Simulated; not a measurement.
# Sb: structure types compared, part 4 of 4

2 trial structures of Sb are relaxed, then compared.

DFT PBEsol, scalar-relativistic, plane waves, PAW.

### 8 Relaxing cell and atoms (candidate B)

Contents of input.yaml:

```yaml
crystal:
  lattice:
    - [1.6477279292, 0.9513161635, 8.3077098197]
    - [-1.6477279292, 0.9513161635, 8.3077098197]
    - [0.0, -1.9026323269, 8.3077098197]
  atoms:
    - { symbol: Sb, position: [0.0, 0.0, 0.0] }
    - { symbol: Sb, position: [0.220806486, 0.220806486, 0.220806486] }
    - { symbol: Sb, position: [0.779193514, 0.779193514, 0.779193514] }
basis:
  ecutwfc: 420
kpoints:
  mp_grid: { grid: [18, 18, 18] }
hamiltonian:
  xc: pbesol
scf:
  occupations: { method: gaussian, width: 0.1 }
output:
  forces: true
  stress: true
  eigenvalues: true
relax:
  adjacent_minimum: "off"
  f_tol: 0.01
  max_steps: 80
  cell: { stress_tol: 0.05 }
```

Log:

```text
Warning: RAYON_NUM_THREADS=1 ignored (pool sized by the plan → 1); use --threads N
basis.fft_grid_basis auto: the FFT boxes are laid along the combinations [[1, 0, -1], [0, 1, -1], [0, 0, 1]] of the cell's own vectors, 3.295, 3.295 and 8.523 Å long. The dense box has 24×24×60 points. Along the cell's own vectors, as sized, it would have 60×60×60, 6.25 times as many. Of the 12 symmetry operations that the crystal satisfies within crystal.symmetry.tolerance (time reversal apart; of a slab, those that keep its plane) the dense box along the cell's own vectors carries 12, and the one as laid loses 8 of those. basis.fft_grid_basis: typed keeps the cell's own vectors: state it where this run's energies or levels are differenced outside the engine with another run's, or held beside a run that keeps those vectors.
Engine: dft, x86_64-unknown-linux-gnu
Pseudopotentials: kind: paw
Pseudopotential: Sb, paw, valence charge 15, recommended cutoff 420 eV (normal), Sb.paw
Functional definition: PBEsol
  exchange = pbesol_x
  correlation = pbesol_c
Crystal: 3 atoms, lattice volume = 78.135 Å³
Basis set: ecut = 420 eV, 1527 PW (Γ), FFT grids on a1−a3, a2−a3, a3, exchange–correlation on 48×48×120 points (8 copies of the dense FFT grid, shifted against one another)
Bands: 27, of which v1, the nominal top of the filled ones, is band 23 counted from 1 (22 counted from 0)
Symmetry: 12 space group operations
Space group: R-3m (ITA 166), of the structure as read, at distance tolerance 4.3e-5 Å
k-points: 580 of 5832
Non-local potential: Sb, projectors of the file, l = 0: 2, l = 1: 2, l = 2: 2, l = 3: 2
PAW form: soft (Blöchl's): semilocal exchange-correlation on the pseudo side does not see the compensation charge
PAW frozen core: Sb, regenerated for the run's functional, and the local potential with it (the file was generated under x = pbe(κ = 0.804, μ = 0.2195149727645171), c = pbe(β = 0.06672455060314922))
PAW one-centre angular grid: Sb, 590 points (default); XC on 64 Gauss nodes
Initial density: superposition of atomic densities (neutral atoms: chi_scale 0, normalization atom), corrected by the library's trained network
Initial wavefunctions: pseudopotential atomic-orbital guess
Functional: x = pbesol(κ = 0.804, μ = 0.12345679012345678), c = pbesol(β = 0.046)
SCF iter   1: F=—  HF=-19223.574969 eV  |F-HF|=—  |Δ(HF+E_count)|=         —  Δρ=2.57e-3  dr2=2.75e-3  ethr=1.77e-3  ⟨swp⟩=5.8  Hψ=66055  notcnv=0
preconditioner: auto → Kerker (q_TF=auto, 2.489 Å⁻¹)  [metal: Δε(μ)=0.001 eV  Ē_g=7.632 eV  σ=0.100 eV  W_gap=0.01  n_scr=24 (ndim 8)  ℏωp=16.3 eV  f_vac=0.000  D(μ)=1.85/eV (n_scr^D=4)]
SCF iter   2: F=—  HF=-19223.571917 eV  |F-HF|=—  |Δ(HF+E_count)|=   3.05e-3  Δρ=1.71e-3  dr2=1.28e-3  ethr=6.12e-6  ⟨swp⟩=2.2  Hψ=26487  notcnv=0  defer=1
SCF iter   3: F=—  HF=-19223.571750 eV  |F-HF|=—  |Δ(HF+E_count)|=   1.67e-4  Δρ=7.75e-4  dr2=2.31e-4  ethr=2.84e-6  ⟨swp⟩=2.0  Hψ=28240  notcnv=0  defer=1
SCF iter   4: F=—  HF=-19223.571572 eV  |F-HF|=—  |Δ(HF+E_count)|=   1.78e-4  Δρ=1.28e-4  dr2=1.60e-5  ethr=5.13e-7  ⟨swp⟩=2.0  Hψ=28234  notcnv=0  defer=1
SCF iter   5: F=—  HF=-19223.571570 eV  |F-HF|=—  |Δ(HF+E_count)|=   1.59e-6  Δρ=6.44e-5  dr2=4.25e-6  ethr=3.55e-8  ⟨swp⟩=2.0  Hψ=27848  notcnv=0  defer=1
SCF iter   6: F=—  HF=-19223.571569 eV  |F-HF|=—  |Δ(HF+E_count)|=   8.15e-7  Δρ=3.85e-5  dr2=1.02e-6  ethr=9.44e-9  ⟨swp⟩=1.1  Hψ=15352  notcnv=0  defer=1
SCF iter   7: F=—  HF=-19223.571569 eV  |F-HF|=—  |Δ(HF+E_count)|=   3.41e-7  Δρ=2.18e-5  dr2=2.06e-7  ethr=2.28e-9  ⟨swp⟩=2.4  Hψ=28486  notcnv=0  defer=1
SCF iter   8: F=-19223.571569 eV  HF=-19223.571569 eV  |F-HF|=1.19e-8  |Δ(HF+E_count)|=   1.34e-7  Δρ=4.55e-6  dr2=9.98e-9  ethr=2.22e-10  ⟨swp⟩=5.7  Hψ=57862  notcnv=0
SCF 1 converged in 8 iterations: F = -19223.571569 eV  dr2 = 9.98e-9
relax step   1: F+E_penalty+E_count = -19223.57156901 eV  Δ(F+E_penalty+E_count) = +0.000e0 eV  max|allowed force component| = 1.165e-2 eV/Å  Δτ_max = 0.0000 Å  P = +0.303 GPa  Ω = 78.135 Å³  (8 SCF iters, dr2 threshold 1.00e-7 eV, accepted)
Crystal: 3 atoms, lattice volume = 78.715 Å³
Basis set: ecut = 420 eV, 1563 PW (Γ), FFT grids on a1−a3, a2−a3, a3, exchange–correlation on 48×48×120 points (8 copies of the dense FFT grid, shifted against one another)
Initial density: handed on by an earlier stage of this run
Initial wavefunctions: those handed on with the density
iter 1 solved again at ethr=8.57e-8 eV; its pass at ethr=3.10e-3 eV (dr2=3.86e-5 eV) is discarded
SCF iter   1: F=—  HF=-19223.572287 eV  |F-HF|=—  |Δ(HF+E_count)|=         —  Δρ=1.58e-4  dr2=2.22e-5  ethr=8.57e-8  ⟨swp⟩=3.0  Hψ=93043  notcnv=0
preconditioner: auto → Kerker (q_TF=auto, 2.486 Å⁻¹)  [metal: Δε(μ)=0.009 eV  Ē_g=7.591 eV  σ=0.100 eV  W_gap=0.05  n_scr=24 (ndim 8)  ℏωp=16.2 eV  f_vac=0.000  D(μ)=1.81/eV (n_scr^D=4)]
SCF iter   2: F=—  HF=-19223.572287 eV  |F-HF|=—  |Δ(HF+E_count)|=   2.99e-8  Δρ=1.05e-4  dr2=1.02e-5  ethr=4.93e-8  ⟨swp⟩=1.0  Hψ=15671  notcnv=0
SCF iter   3: F=-19223.572286 eV  HF=-19223.572286 eV  |F-HF|=1.49e-8  |Δ(HF+E_count)|=   1.25e-6  Δρ=1.30e-5  dr2=1.47e-7  ethr=6.67e-10  ⟨swp⟩=4.5  Hψ=73798  notcnv=0
SCF 2 converged in 3 iterations: F = -19223.572286 eV  dr2 = 1.47e-7
relax step   2: F+E_penalty+E_count = -19223.57228591 eV  Δ(F+E_penalty+E_count) = -7.169e-4 eV  max|allowed force component| = 1.594e-3 eV/Å  Δτ_max = 0.0030 Å  P = -0.235 GPa  Ω = 78.715 Å³  energy of the carried Pulay correction = -1.510e-4 eV  (3 SCF iters, dr2 threshold 3.00e-7 eV, accepted)
Crystal: 3 atoms, lattice volume = 78.487 Å³
iter 1 solved again at ethr=1.00e-8 eV; its pass at ethr=3.10e-3 eV (dr2=4.51e-6 eV) is discarded
SCF iter   1: F=—  HF=-19223.572574 eV  |F-HF|=—  |Δ(HF+E_count)|=         —  Δρ=3.13e-5  dr2=6.01e-7  ethr=1.00e-8  ⟨swp⟩=3.8  Hψ=93202  notcnv=0
preconditioner: auto → Kerker (q_TF=auto, 2.487 Å⁻¹)  [metal: Δε(μ)=0.006 eV  Ē_g=7.605 eV  σ=0.100 eV  W_gap=0.04  n_scr=24 (ndim 8)  ℏωp=16.2 eV  f_vac=0.000  D(μ)=1.81/eV (n_scr^D=4)]
SCF iter   2: F=—  HF=-19223.572575 eV  |F-HF|=—  |Δ(HF+E_count)|=   7.08e-7  Δρ=1.99e-5  dr2=2.64e-7  ethr=1.34e-9  ⟨swp⟩=1.0  Hψ=15673  notcnv=0
SCF iter   3: F=-19223.572575 eV  HF=-19223.572575 eV  |F-HF|=2.36e-10  |Δ(HF+E_count)|=   1.16e-7  Δρ=2.69e-6  dr2=7.54e-9  ethr=5.26e-10  ⟨swp⟩=5.6  Hψ=59090  notcnv=0
SCF 3 converged in 3 iterations: F = -19223.572575 eV  dr2 = 7.54e-9
relax step   3: F+E_penalty+E_count = -19223.57257499 eV  Δ(F+E_penalty+E_count) = -2.891e-4 eV  max|allowed force component| = 1.852e-3 eV/Å  Δτ_max = 0.0002 Å  P = -0.044 GPa  Ω = 78.487 Å³  energy of the carried Pulay correction = -9.181e-5 eV  (3 SCF iters, dr2 threshold 2.37e-7 eV, accepted)
Crystal: 3 atoms, lattice volume = 78.424 Å³
iter 1 solved again at ethr=1.12e-9 eV; its pass at ethr=3.10e-3 eV (dr2=5.06e-7 eV) is discarded
SCF iter   1: F=—  HF=-19223.572616 eV  |F-HF|=—  |Δ(HF+E_count)|=         —  Δρ=2.06e-5  dr2=4.19e-7  ethr=1.12e-9  ⟨swp⟩=3.1  Hψ=91892  notcnv=0
preconditioner: auto → Kerker (q_TF=auto, 2.487 Å⁻¹)  [metal: Δε(μ)=0.003 eV  Ē_g=7.609 eV  σ=0.100 eV  W_gap=0.02  n_scr=24 (ndim 8)  ℏωp=16.2 eV  f_vac=0.000  D(μ)=1.81/eV (n_scr^D=4)]
SCF iter   2: F=—  HF=-19223.572616 eV  |F-HF|=—  |Δ(HF+E_count)|=   3.40e-7  Δρ=1.37e-5  dr2=1.97e-7  ethr=9.30e-10  ⟨swp⟩=1.0  Hψ=15671  notcnv=0
SCF iter   3: F=-19223.572616 eV  HF=-19223.572616 eV  |F-HF|=8.00e-11  |Δ(HF+E_count)|=   3.79e-8  Δρ=1.45e-6  dr2=1.53e-9  ethr=4.80e-11  ⟨swp⟩=3.1  Hψ=60932  notcnv=0
SCF 4 converged in 3 iterations: F = -19223.572616 eV  dr2 = 1.53e-9
relax step   4: F+E_penalty+E_count = -19223.57261629 eV  Δ(F+E_penalty+E_count) = -4.131e-5 eV  max|allowed force component| = 1.717e-3 eV/Å  Δτ_max = 0.0003 Å  P = +0.004 GPa  Ω = 78.424 Å³  energy of the carried Pulay correction = -7.537e-5 eV  (3 SCF iters, dr2 threshold 2.16e-8 eV, accepted)
Initial wavefunctions: pseudopotential atomic-orbital guess (no wavefunctions were taken with the density)
iter 1 solved again at ethr=2.79e-7 eV; its pass at ethr=3.10e-3 eV (dr2=1.26e-4 eV) is discarded
SCF iter   1: F=—  HF=-19223.572689 eV  |F-HF|=—  |Δ(HF+E_count)|=         —  Δρ=8.59e-6  dr2=1.00e-8  ethr=2.79e-7  ⟨swp⟩=3.0  Hψ=103962  notcnv=0
eigensolver tolerance schedule: the retry pair's looser diagonalisation over-reported the residual by 12540.36 of it (diagonalisation noise at an unbounded share of the residual, at the tolerance the schedule requests for it); recorded, not acted on — ethr = c·dr2/N_el stays at c = 1.0e-1
SCF iter   2: F=—  HF=-19223.572690 eV  |F-HF|=—  |Δ(HF+E_count)|=   2.23e-7  Δρ=4.31e-6  dr2=2.56e-9  ethr=2.23e-11  ⟨swp⟩=3.2  Hψ=33003  notcnv=0
SCF iter   3: F=—  HF=-19223.572690 eV  |F-HF|=—  |Δ(HF+E_count)|=   3.88e-9  Δρ=8.09e-7  dr2=2.35e-10  ethr=5.69e-12  ⟨swp⟩=2.1  Hψ=19582  notcnv=0
SCF iter   4: F=—  HF=-19223.572690 eV  |F-HF|=—  |Δ(HF+E_count)|=  5.46e-11  Δρ=1.68e-7  dr2=4.18e-11  ethr=1.00e-12  ⟨swp⟩=1.0  Hψ=15663  notcnv=0
SCF iter   5: F=-19223.572690 eV  HF=-19223.572690 eV  |F-HF|=3.64e-12  |Δ(HF+E_count)|=  7.28e-12  Δρ=4.35e-8  dr2=2.24e-12  ethr=1.00e-12  ⟨swp⟩=6.4  Hψ=66921  notcnv=0
SCF 5 converged in 5 iterations: F = -19223.572690 eV  dr2 = 2.24e-12
relax step   5: F+E_penalty+E_count = -19223.57268969 eV  Δ(F+E_penalty+E_count) = -7.339e-5 eV  max|allowed force component| = 1.708e-3 eV/Å  Δτ_max = 0.0000 Å  P = +0.003 GPa  Ω = 78.424 Å³  stress off target by 7.53e-3 GPa  SCF on the basis re-selected at this cell (its energy is not comparable with the rows above)  (5 SCF iters)
basis re-selected at this cell: Δ(F+E_penalty+E_count) = -7.339e-5 eV, ΔP = -0.000 GPa vs the last step (what re-selecting the basis moved, of the pressure what is left beyond the Pulay correction that the steps carried, after the strain that the cell walked since its last selection, with what the two solves' SCF thresholds leave and, on support functions, any second-order correction that the steps lacked; it is no measure of the basis error at this ecutwfc). This SCF's stress stands 7.53e-3 GPa from its target on what of the cell is left free (relax.cell.stress_tol is 5.00e-2 GPa) and its largest allowed force component is 1.71e-3 eV/Å (relax.f_tol is 1.00e-2 eV/Å): within both
SCF converged after 5 iterations
Free energy (F): -19223.572690 eV
Harris-Foulkes:  -19223.572690 eV  (|F-HF|=3.64e-12)
Internal energy: -19223.563637 eV  (E = F + TS)
E sigma→0 (E₀):  -19223.568163 eV
Entropy (-TS):   -0.009053 eV (-3.018 meV/atom)
Fermi energy:    12.015368 eV
--- Per-component energies (eV) ---
  E_band       = -416.878619
  E_kinetic    = 622.381032
  E_local      = -4239.411510  (includes V_loc(G=0)·N_el)
  E_nonlocal   = 1090.236046
  E_hartree    = 1939.186527
  E_xc         = -413.683437
  E_vxc        = -291.333716  (∫ρ·V_xc dr)
  E_paw        = -13496.172843  (= ΣΔE_a)
  E_vpaw       = -1477.123511  (= ΣTr[D̂ρ^β])
  E_aug_tail   = -0.000005  (compensation charges beyond the density's cutoff)
  E_ewald      = -4727.095018
  E_core_change = 0.995571  (= ΣΔE_core)
  E_smearing   = -0.009053  (= −TS)
  E_closure    = 0.000000  (closes the sum)
  Σ components = -19223.572690   (vs F -19223.572690, Δ=0.00e0)
--- Forces (eV/Å), atoms counted from 1 ---
  atom   1  Sb     0.00000000     0.00000000    -0.00000000
  atom   2  Sb     0.00000000     0.00000000     0.00170814
  atom   3  Sb    -0.00000000    -0.00000000    -0.00170814
  max |Σ_I F_I| component: 0.00e0 eV/Å
--- Stress (GPa, compression-positive) ---
        0.007534      -0.000000       0.000000
       -0.000000       0.007534      -0.000000
        0.000000      -0.000000      -0.005510
  P = ⅓ Tr σ = 0.0032 GPa (0.032 kbar)
--- Band table (eV; the first three rows and the last of 580) ---
  k-point 0: bands = ["-17.2475", "-17.2427", "-17.2402", "-17.2402", "-17.2402", "-17.2402", "-17.2125", "-17.2125", "-17.1907", "-17.1907", "-17.1907", "-17.1719", "-17.1719", "-17.1348", "-17.1348", "-1.1806", "0.8663", "1.0521", "8.6159", "8.7790", "16.2240", "16.2240", "16.4278", "16.4278", "17.2961", "17.5899", "17.5899"]
  k-point 1: bands = ["-17.2470", "-17.2442", "-17.2401", "-17.2380", "-17.2376", "-17.2375", "-17.2131", "-17.2120", "-17.1915", "-17.1896", "-17.1893", "-17.1721", "-17.1718", "-17.1358", "-17.1350", "-1.1230", "0.8964", "1.1330", "8.5743", "8.9234", "15.5420", "15.9335", "15.9738", "16.2724", "17.2032", "17.2879", "17.6300"]
  k-point 2: bands = ["-17.2499", "-17.2420", "-17.2410", "-17.2317", "-17.2314", "-17.2303", "-17.2146", "-17.2110", "-17.1938", "-17.1879", "-17.1845", "-17.1712", "-17.1711", "-17.1386", "-17.1354", "-0.9504", "1.0081", "1.3531", "8.5845", "9.2141", "14.1632", "14.7760", "15.4548", "15.8456", "16.2875", "17.1164", "17.5818"]
  k-point 579: bands = ["-17.2470", "-17.2433", "-17.2419", "-17.2419", "-17.2395", "-17.2395", "-17.2016", "-17.2016", "-17.2016", "-17.2016", "-17.1907", "-17.1724", "-17.1724", "-17.1334", "-17.1334", "-0.7408", "-0.5119", "2.5730", "5.9731", "13.3207", "13.5863", "15.9546", "15.9546", "17.1369", "17.1369", "17.1457", "17.1457"]
--- Relaxed structure (4 steps of the walk, 4 accepted, 1 SCFs on fresh bases) ---
  F+E_penalty+E_count = -19223.57268969 eV   max|allowed force component| = 1.708e-3 eV/Å   (the final SCF, on the basis selected at the relaxed cell)
  cell:  # Å, volume = 78.4239 Å³
    - [1.6545366480799122, 0.9552471791696281, 8.269994869008848]
    - [-1.6545366480799122, 0.9552471791696281, 8.269994869008848]
    - [6.088302578002167e-35, -1.9104943582894862, 8.269994869014598]
  atoms:
    - { symbol: Sb, position: [-4.610652766964552e-32, -4.602454654643707e-32, 9.21354209237449e-32] }
    - { symbol: Sb, position: [0.22068893887611493, 0.22068893887611493, 0.22068893887611493] }
    - { symbol: Sb, position: [0.7793110611238849, 0.7793110611238849, 0.7793110611238848] }
```

Run time: 3.1 min. Hardware: 1 thread of an x86-64 CPU, shared host; peak memory 1.1 GiB.

Step by step:

| step | E - E(step 1) (eV/cell) | largest force component (eV/Å) | pressure (GPa) | volume (Å³) |
| --- | --- | --- | --- | --- |
| 1 | 0.0000 | 0.0117 | 0.30 | 78.13 |
| 2 | -0.0007 | 0.0016 | -0.24 | 78.72 |
| 3 | -0.0010 | 0.0019 | -0.04 | 78.49 |
| 4 | -0.0010 | 0.0017 | 0.00 | 78.42 |
| 5 | -0.0011 | 0.0017 | 0.00 | 78.42 |

Step 1 is the start. Step 5 repeats the geometry before it on a plane-wave basis chosen anew for that cell, so its energy need not be comparable with the rows above.

Lengths and angles in the start's conventional setting:

|  | before | after | change |
| --- | --- | --- | --- |
| a (Å) | 3.295 | 3.309 | +0.4 % |
| b (Å) | 3.295 | 3.309 | +0.4 % |
| c (Å) | 24.923 | 24.810 | -0.5 % |
| volume (Å³/atom) | 26.04 | 26.14 | +0.4 % |
| shortest distance (Å) | 3.295 | 3.292 | -0.1 % |
| space group (0.01 Å) | R-3m | R-3m | same |

Forces and stress were held to the start's 12 operations: a distortion of lower symmetry was not tested.

### 9 Ranking

This closing draws on all 4 parts. Changes of volume or cell count from the first structure of part 1.

| candidate | start | space group at the end | atoms | volume (Å³/atom) | energy above the lowest (meV/atom) | gap on the mesh (eV) |
| --- | --- | --- | --- | --- | --- | --- |
| A | trigonal selenium type (P3_121, No. 152) | Pm-3m | 1 | 28.71 | 0.0 | 0.00 |
| B | samarium (9R) type (R-3m, No. 166) | R-3m | 3 | 26.14 | 201.7 | 0.00 |

In words: The lowest is A, in Pm-3m; B follows 202 meV/atom higher. The ranking holds among these candidates alone. Candidate A ended in another space group than at the start: P3_121 to Pm-3m. Spin-orbit coupling is left out for Sb.
